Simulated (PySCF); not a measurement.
# C6H7FS: excited states

Wanted: excited states for C6H7FS (`CC#C/C(F)=C\SC`).

Programs: PySCF 2.14.0, with routines of our own; each step states its level. All values are computed. Atoms count from 0.

## Step 1: The starting structure

15 atoms, charge 0, multiplicity 1; geometry from: GFN2-xTB.

## Step 2: Excited states: TDA BHandHLYP/aug-cc-pVDZ

What the job is given:

```
{"job": {"kind": "states", "xc": "BHandHLYP", "basis": "aug-cc-pVDZ", "tda": true, "soc": true, "nstates": 8, "ntriplets": 5, "nquad": 4}, "charge": 0, "multiplicity": 1}
C     -2.548414    -1.089455     0.228275
C     -1.525501    -0.140416    -0.134505
C     -0.617004     0.604476    -0.403421
C      0.319600     1.579713    -0.788871
F     -0.248611     2.645349    -1.435255
C      1.646654     1.634167    -0.630227
S      2.763260     0.531933     0.111230
C      1.751910    -0.860739     0.684329
H     -3.291562    -0.609214     0.864801
H     -2.107221    -1.927582     0.767947
H     -3.043070    -1.464558    -0.667762
H      2.165787     2.499819    -1.013738
H      1.035107    -0.515139     1.421730
H      1.247305    -1.317352    -0.160288
H      2.447346    -1.563013     1.133842
```

With the program's defaults for keys left out, this is: TDA BHandHLYP/aug-cc-pVDZ excited states, vertical, gas phase, spin-orbit mean-field couplings.

On the command line:

```bash
OMP_NUM_THREADS=1 python excited_run.py task.json out
```

One launch serves the whole session: the jobs run in the order shown.

The program printed:

```text
coarse grid: 13568 points
cycle   1  E = -730.5694689120  dE =  1.360e+00  |g| = 4.933e-01  |ddm| = 1.540e+01
cycle   2  E = -730.5850316646  dE = -1.556e-02  |g| = 4.921e-01  |ddm| = 3.153e+00
cycle   3  E = -730.6255679769  dE = -4.054e-02  |g| = 7.437e-02  |ddm| = 1.145e+00
cycle   4  E = -730.6262658269  dE = -6.979e-04  |g| = 4.784e-02  |ddm| = 2.565e-01
cycle   5  E = -730.6268041856  dE = -5.384e-04  |g| = 1.298e-02  |ddm| = 1.577e-01
cycle   6  E = -730.6268443889  dE = -4.020e-05  |g| = 3.409e-03  |ddm| = 4.499e-02
cycle   7  E = -730.6268474018  dE = -3.013e-06  |g| = 6.230e-04  |ddm| = 1.559e-02
final grid: 128208 points
cycle   8  E = -730.6406713437  dE = -1.650e-05  |g| = 3.168e-03  |ddm| = 2.232e-01
cycle   9  E = -730.6406714281  dE = -8.432e-08  |g| = 3.312e-03  |ddm| = 2.814e-02
cycle  10  E = -730.6406736247  dE = -2.197e-06  |g| = 4.516e-04  |ddm| = 9.612e-03
cycle  11  E = -730.6406736651  dE = -4.033e-08  |g| = 1.867e-04  |ddm| = 1.763e-03
cycle  12  E = -730.6406736737  dE = -8.618e-09  |g| = 8.817e-05  |ddm| = 6.351e-04
cycle  13  E = -730.6406736758  dE = -2.096e-09  |g| = 1.837e-05  |ddm| = 2.795e-04
cycle  14  E = -730.6406736760  dE = -1.796e-10  |g| = 8.094e-06  |ddm| = 9.119e-05
converged SCF energy = -730.6406736760

Singlet excitations
state   eV       nm        f     d(h-e)  d(exc)  Lambda  PR(NTO)  |dmu|/D   mu/D   main configurations
  1   5.0360   246.2   0.00548   1.722   4.389   0.238   1.053    6.264    3.238   H->L 0.61, H->L+2 0.17, H->L+8 0.09
  2   5.0952   243.3   0.02648   0.832   3.560   0.334   1.071    2.451    2.901   H->L+5 0.40, H->L+8 0.15, H->L 0.12
  3   5.1167   242.3   0.45757   0.668   3.285   0.710   1.166    1.732    3.516   H->L+1 0.85
  4   5.5221   224.5   0.00129   1.482   4.239   0.241   1.046    7.236   10.495   H->L+3 0.76, H->L+11 0.13
  5   5.7219   216.7   0.00343   2.255   5.425   0.235   1.121                     H->L+2 0.60, H->L 0.14
  6   5.8785   210.9   0.00008   0.949   2.938   0.396   1.054                     H-1->L+1 0.91
  7   6.0662   204.4   0.01422   1.928   5.182   0.184   1.019                     H->L+4 0.87, H->L+7 0.08
  8   6.2541   198.2   0.00302   1.209   5.144   0.234   1.148                     H->L+6 0.61

Triplet excitations (Tamm-Dancoff)
state   eV     d(h-e)  d(exc)  Lambda  PR(NTO)   main configurations
  1   2.9944   0.203   2.823   0.743   1.055   H->L+1 0.88
  2   4.7541   0.544   3.153   0.325   1.181   H->L+5 0.30, H->L+8 0.23, H->L+9 0.12
  3   4.8824   1.577   4.068   0.254   1.051   H->L 0.56, H->L+11 0.13, H->L+2 0.10
  4   5.2204   0.050   2.268   0.474   1.701   H-1->L+8 0.18, H-1->L+9 0.18, H-1->L+5 0.16
  5   5.3567   0.804   4.113   0.252   1.085   H->L+3 0.55, H->L+11 0.17, H->L 0.13
S1 - T1 = 2.0416 eV

Spin-orbit couplings |<S|Hso|T>| (cm-1)
             T1       T2       T3       T4       T5
S0        0.871   36.794   81.286    3.765   68.878
S1        8.373    7.011    2.733    4.717    5.978
S2       10.224    4.862    8.409    5.992    8.941
S3        2.478   14.256   15.267    1.120   12.397
S4       11.496    6.465    9.578    3.504    1.197
S5        6.388    5.001    0.833    1.202    5.161
S6       10.821    0.499    1.693    4.678    1.414
S7        0.127    1.973    5.707    0.038    4.963
S8        4.840    3.447    8.405    0.735    6.722
T1 sublevels (cm-1): 0.000 0.002 0.005   radiative rates (1/s): 0.113 0.0532 0.036
```

Wall time 52 s (1 thread of Arm Neoverse V2, shared host); peak memory 0.9 GiB.

Key values:

| quantity | value |
| --- | --- |
| S1 less T1 | 2.04 eV |

## Step 3: Excited states: TDA LC-wPBE/def2-SVP

The job, as its differences from that of step 2:

```diff
@@ -1,2 +1,2 @@
-{"job": {"kind": "states", "xc": "BHandHLYP", "basis": "aug-cc-pVDZ", "tda": true, "soc": true, "nstates": 8, "ntriplets": 5, "nquad": 4}, "charge": 0, "multiplicity": 1}
+{"job": {"kind": "states", "xc": "LC-wPBE", "basis": "def2-SVP", "tda": true, "soc": true, "nstates": 4, "ntriplets": 5, "nquad": 4, "scf": {"conv": 1e-11}}, "charge": 0, "multiplicity": 1}
 C     -2.548414    -1.089455     0.228275
```

Method: TDA LC-wPBE/def2-SVP excited states, vertical, gas phase, spin-orbit mean-field couplings.

The program printed:

```text
final grid: 128208 points
cycle   1  E = -729.9972602999  dE =  1.397e+00  |g| = 5.919e-01  |ddm| = 4.372e+00
cycle   2  E = -730.0239463604  dE = -2.669e-02  |g| = 5.759e-01  |ddm| = 1.184e+00
cycle   3  E = -730.0785913202  dE = -5.464e-02  |g| = 7.013e-02  |ddm| = 5.273e-01
cycle   4  E = -730.0795837316  dE = -9.924e-04  |g| = 3.483e-02  |ddm| = 1.250e-01
cycle   5  E = -730.0798736707  dE = -2.899e-04  |g| = 1.118e-02  |ddm| = 4.907e-02
cycle   6  E = -730.0799065134  dE = -3.284e-05  |g| = 3.878e-03  |ddm| = 1.763e-02
cycle   7  E = -730.0799114616  dE = -4.948e-06  |g| = 9.168e-04  |ddm| = 6.269e-03
cycle   8  E = -730.0799119502  dE = -4.887e-07  |g| = 3.758e-04  |ddm| = 2.578e-03
cycle   9  E = -730.0799120078  dE = -5.752e-08  |g| = 1.190e-04  |ddm| = 7.342e-04
cycle  10  E = -730.0799120153  dE = -7.509e-09  |g| = 3.206e-05  |ddm| = 2.517e-04
cycle  11  E = -730.0799120160  dE = -7.353e-10  |g| = 1.280e-05  |ddm| = 9.463e-05
cycle  12  E = -730.0799120162  dE = -1.596e-10  |g| = 5.152e-06  |ddm| = 4.394e-05
cycle  13  E = -730.0799120162  dE = -1.523e-11  |g| = 2.865e-06  |ddm| = 1.639e-05
cycle  14  E = -730.0799120162  dE = -3.411e-12  |g| = 1.269e-06  |ddm| = 5.757e-06
converged SCF energy = -730.0799120162

Singlet excitations
state   eV       nm        f     d(h-e)  d(exc)  Lambda  PR(NTO)  |dmu|/D   mu/D   main configurations
  1   5.4242   228.6   0.49668   0.758   3.046   0.763   1.202    2.229    3.651   H->L 0.89
  2   5.4684   226.7   0.00181   0.817   2.897   0.450   1.080    2.763    2.998   H->L+1 0.80, H-2->L+1 0.13
  3   6.1108   202.9   0.00049   0.844   2.700   0.427   1.064    3.017    5.799   H-1->L 0.90
  4   6.2336   198.9   0.00006   0.661   2.662   0.414   1.037    2.354    3.182   H->L+2 0.55, H->L+3 0.21

Triplet excitations (Tamm-Dancoff)
state   eV     d(h-e)  d(exc)  Lambda  PR(NTO)   main configurations
  1   3.0031   0.239   2.689   0.762   1.060   H->L 0.87
  2   5.0084   0.553   2.727   0.449   1.318   H->L+1 0.68, H-2->L+1 0.15
  3   5.2306   0.046   2.124   0.741   1.670   H-1->L+1 0.64, H-2->L 0.12
  4   5.6157   0.521   2.543   0.416   1.149   H->L+2 0.46, H->L+3 0.20
  5   5.7453   0.455   2.659   0.434   1.476   H-1->L 0.70, H->L+1 0.10
S1 - T1 = 2.4211 eV

Spin-orbit couplings |<S|Hso|T>| (cm-1)
             T1       T2       T3       T4       T5
S0        0.571   37.786    3.555  150.952   41.636
S1        0.493   16.792    0.407   25.166   18.418
S2        9.728    0.600    7.150   15.688    5.193
S3       13.154    1.253    5.309    4.098    3.006
S4       22.319   18.202    5.266    0.682   15.532
T1 sublevels (cm-1): 0.000 0.003 0.004   radiative rates (1/s): 0.0263 3.01 3.01
```

It took 30 s on 1 thread of Arm Neoverse V2, shared host; peak memory 0.8 GiB.

Key values:

| quantity | value |
| --- | --- |
| S1 less T1 | 2.42 eV |

## Step 4: Excited states: TDA BHandHLYP/cc-pVDZ

What the job is given:

```
{"job": {"kind": "states", "xc": "BHandHLYP", "basis": "cc-pVDZ", "tda": true, "soc": true, "nstates": 4, "ntriplets": 5, "nquad": 4, "grid": 0, "scf": {"max_cycle": 76}}, "charge": 0, "multiplicity": 1}
C     -1.348111    -0.576322     0.120757
C     -0.806990    -0.074280    -0.071153
C     -0.326395     0.319768    -0.213410
C      0.169068     0.835668    -0.417313
F     -0.131515     1.399390    -0.759250
C      0.871080     0.864474    -0.333390
S      1.461765     0.281393     0.058841
C      0.926760    -0.455331     0.362010
H     -1.741236    -0.322274     0.457480
H     -1.114720    -1.019691     0.406244
H     -1.609784    -0.774751    -0.353246
H      1.145701     1.322404    -0.536267
H      0.547572    -0.272509     0.752095
H      0.659824    -0.696879    -0.084792
H      1.294646    -0.826834     0.599802
```

Method: TDA BHandHLYP/cc-pVDZ excited states, vertical, gas phase, spin-orbit mean-field couplings.

The program printed:

```text
final grid: 13568 points
cycle   1  E = -712.2203305903  dE =  3.484e+01  |g| = 3.146e+00  |ddm| = 3.606e+02
cycle   2  E = -706.1080186845  dE =  6.112e+00  |g| = 6.069e+00  |ddm| = 3.490e+03
cycle   3  E = -713.6218056701  dE = -7.514e+00  |g| = 9.492e-01  |ddm| = 3.438e+03
cycle   4  E = -713.7756447145  dE = -1.538e-01  |g| = 3.539e-01  |ddm| = 5.028e+01
cycle   5  E = -713.7956045172  dE = -1.996e-02  |g| = 7.063e-02  |ddm| = 2.129e+01
cycle   6  E = -713.7964388775  dE = -8.344e-04  |g| = 1.938e-02  |ddm| = 6.929e+00
cycle   7  E = -713.7965198789  dE = -8.100e-05  |g| = 6.434e-03  |ddm| = 1.704e+00
cycle   8  E = -713.7965312585  dE = -1.138e-05  |g| = 2.280e-03  |ddm| = 5.387e-01
cycle   9  E = -713.7965326235  dE = -1.365e-06  |g| = 5.707e-04  |ddm| = 3.178e-01
cycle  10  E = -713.7965327278  dE = -1.044e-07  |g| = 1.613e-04  |ddm| = 5.290e-02
cycle  11  E = -713.7965327391  dE = -1.129e-08  |g| = 3.171e-05  |ddm| = 3.677e-02
cycle  12  E = -713.7965327401  dE = -9.691e-10  |g| = 1.112e-05  |ddm| = 1.068e-02
converged SCF energy = -713.7965327401

Singlet excitations
state   eV       nm        f     d(h-e)  d(exc)  Lambda  PR(NTO)  |dmu|/D   mu/D   main configurations
  1   1.1470  1080.9   0.01126   1.485   3.176   0.392   1.003    5.310    1.292   H->L 0.92
  2   2.4226   511.8   0.00294   1.742   3.301   0.358   1.003    6.144    2.588   H->L+1 0.96
  3   2.7593   449.3   0.00874   0.285   3.267   0.358   1.002    0.351    5.719   H->L+2 0.96
  4   3.1854   389.2   0.01780   1.439   3.523   0.394   1.003    5.178    3.641   H->L+3 0.94

Triplet excitations (Tamm-Dancoff)
state   eV     d(h-e)  d(exc)  Lambda  PR(NTO)   main configurations
  1   0.8265   1.171   2.988   0.392   1.004   H->L 0.84
  2   2.2286   1.607   3.205   0.360   1.007   H->L+1 0.93
  3   2.6349   0.526   3.344   0.359   1.003   H->L+2 0.92
  4   3.0160   1.777   3.602   0.393   1.004   H->L+3 0.87
  5   3.2859   0.237   3.100   0.416   1.003   H->L+4 0.92
S1 - T1 = 0.3205 eV

Spin-orbit couplings |<S|Hso|T>| (cm-1)
             T1       T2       T3       T4       T5
S0      391.019    7.597  593.310  561.451   59.930
S1      162.403  561.217  638.880  710.892  242.917
S2      462.535   10.621  413.076  471.833   93.445
S3      596.488  405.105  265.655 1239.260  147.455
S4      498.587  475.170  966.037  264.667  184.856
T1 sublevels (cm-1): 0.000 0.447 32.338   radiative rates (1/s): 339 999 2.35e+04
```

It took 13 s on 1 thread of Arm Neoverse V2, shared host; peak memory 0.67 GiB.

The run ended normally, but its values are not to be used for the molecule: all coordinates were scaled by 0.529, as when Å and bohr are mixed up; grid level 0 is too coarse.

(Part 1 of 2 ends here.)
